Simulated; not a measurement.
# Iron, beta-Sn type under PBEsol: from relaxation to bulk modulus, part 3 of 3

What does PBEsol give for iron in the beta-Sn type structure? We relax it, solve it on a dense k-mesh, then scale the cell to 7 volumes from 88 to 112 % of the relaxed one and try a fit of the equation of state. The start is antiferromagnetic (alternate layers). The k-meshes are 14×14×10 for the relaxation; 25×25×24 for the dense run; 17×17×17 for the volumes.

DFT, PBEsol, plane waves (420 eV) with PAW, scalar-relativistic. Earlier steps stand in the parts before.

## (10) Volume × 1.12

File input.yaml:

```yaml
crystal:
  lattice:
    - [-2.9692362386, 2.9711961393, 1.2354399484]
    - [2.9711961393, -2.9692362386, 1.2354399484]
    - [1.5563416089, 1.5563416089, -1.2318503865]
  atoms:
    - { symbol: Fe, position: [7.07815e-05, 0.9999292185, 0.0], spin: 0.905 }
    - { symbol: Fe, position: [0.7499292185, 0.2500707815, 0.5], spin: -0.905 }
hamiltonian:
  xc: pbesol
  pseudopotentials:
    kind: paw
    paw:
      Fe: "pseudopotentials/Fe.paw"
basis:
  ecutwfc: 420
  fft_grid_basis: typed
kpoints:
  mp_grid: { grid: [17, 17, 17], shift: [0, 0, 0] }
magnetization:
  spin_polarized: true
scf:
  occupations: { method: fermi_dirac, width: 0.05 }
  lower_state_search: "off"
output:
  stress: true
  write_density: true
  write_potential: true
  elf: true
  volumetric_format: npy
```

Output, cut to the lines that bear on the results:

```text
Warning: <dir> the record states the generating functional pbe (its physics header spells it `PBE`), which answers neither for hamiltonian.xc's functional nor for the pbesol family's — results may be inconsistent (PPs are generated against a specific XC)
Warning: RAYON_NUM_THREADS=2 ignored (pool sized by the plan → 2); use --threads N
[...]
Pseudopotentials: kind: paw
Pseudopotential: Fe, paw, valence charge 16, recommended cutoff 420 eV (normal), <dir>
Functional definition: PBEsol
[...]
Crystal: 2 atoms, lattice volume = 22.858 Å³
Basis set: ecut = 420 eV, 445 PW (Γ)
[...]
Spin contamination: 1.2173 ħ² per cell (⟨S²⟩ above its minimum at these occupations)
Per-site moments (μB) at R_I (Å): [(1.5406740975616176, 1.0107553305459258), (-1.5396340534644855, 1.0107553305459258)]
Free energy (F): -8897.153285 eV
[...]
E sigma→0 (E₀):  -8897.137432 eV
Entropy (-TS):   -0.031707 eV (-15.853 meV/atom)
Fermi energy:    18.353103 eV
[...]
--- Stress (GPa, compression-positive) ---
      -17.097298      -2.389691      -0.086922
       -2.389691     -17.097298      -0.086922
       -0.086928      -0.086928     -21.380458
  P = ⅓ Tr σ = -18.5250 GPa (-185.250 kbar)
--- Band table (eV; the first three rows and the last of 2610) ---
[... band rows left out ...]
[...]
```

Wall time 2.6 min (2 threads of Arm Neoverse V2, shared host); peak memory 1.3 GiB.

## (11) Energy and pressure against volume

The cell was scaled evenly, with its shape and the fractional positions fixed.

```tsv
V (Å³/atom)	E − E₀ (meV/atom)	P from the stress (GPa)	P from the fit (GPa)	largest moment (μB)
8.980	153.0	45.59	46.52	0.43
9.388	61.8	26.65	26.54	0.60
9.796	13.6	11.66	11.41	0.75
10.205	-0.4	-0.02	-0.02	0.90
10.613	11.7	-8.66	-8.62	1.08
11.021	42.4	-14.81	-15.05	1.29
11.429	86.6	-18.53	-19.81	1.54
```

Fit (Birch-Murnaghan, third order): V₀ = 10.204 Å³/atom, B₀ = 247 GPa, B₀′ = 6.1, largest residual 0.47 meV/atom.


## (12) Outcome

This closing draws on all 3 parts.

| quantity | value |
| --- | --- |
| space group (spins left aside) | C2/c (No. 15) |
| conventional cell | a = 2.379 Å, b = 8.090 Å, c = 2.429 Å, β = 119.17° |
| volume | 10.205 Å³/atom |
| shortest distance | 2.359 Å |
| gap on the mesh | none (levels filled in part) |
| magnetic state | antiferromagnetic, up to 0.90 μB per atom |
| relative to bcc, ferromagnetic | +192 meV/atom |
| V₀, B₀, B₀′ | 10.204 Å³/atom, 247 GPa, 6.1 |

**Reading.** From the guessed start the volume shrank by 17.5 % in 25 steps. The cell has left its prototype: it ends as C2/c. What follows belongs to that structure, not to the type named at the start. The mesh has less symmetry than the lattice, which may have let the distortion in. Against the reference form of iron (bcc, ferromagnetic, computed apart with the same settings) it stands 192 meV/atom higher, so it is far from stable. It ends antiferromagnetic, with up to 0.90 μB per atom. No gap shows: it is a metal or semimetal at this level. The moment runs from 0.43 to 1.54 μB across the volumes, and this change enters B₀ and B₀′. B₀ comes out at 247 GPa; letting shape and positions relax at each volume could only lower it.
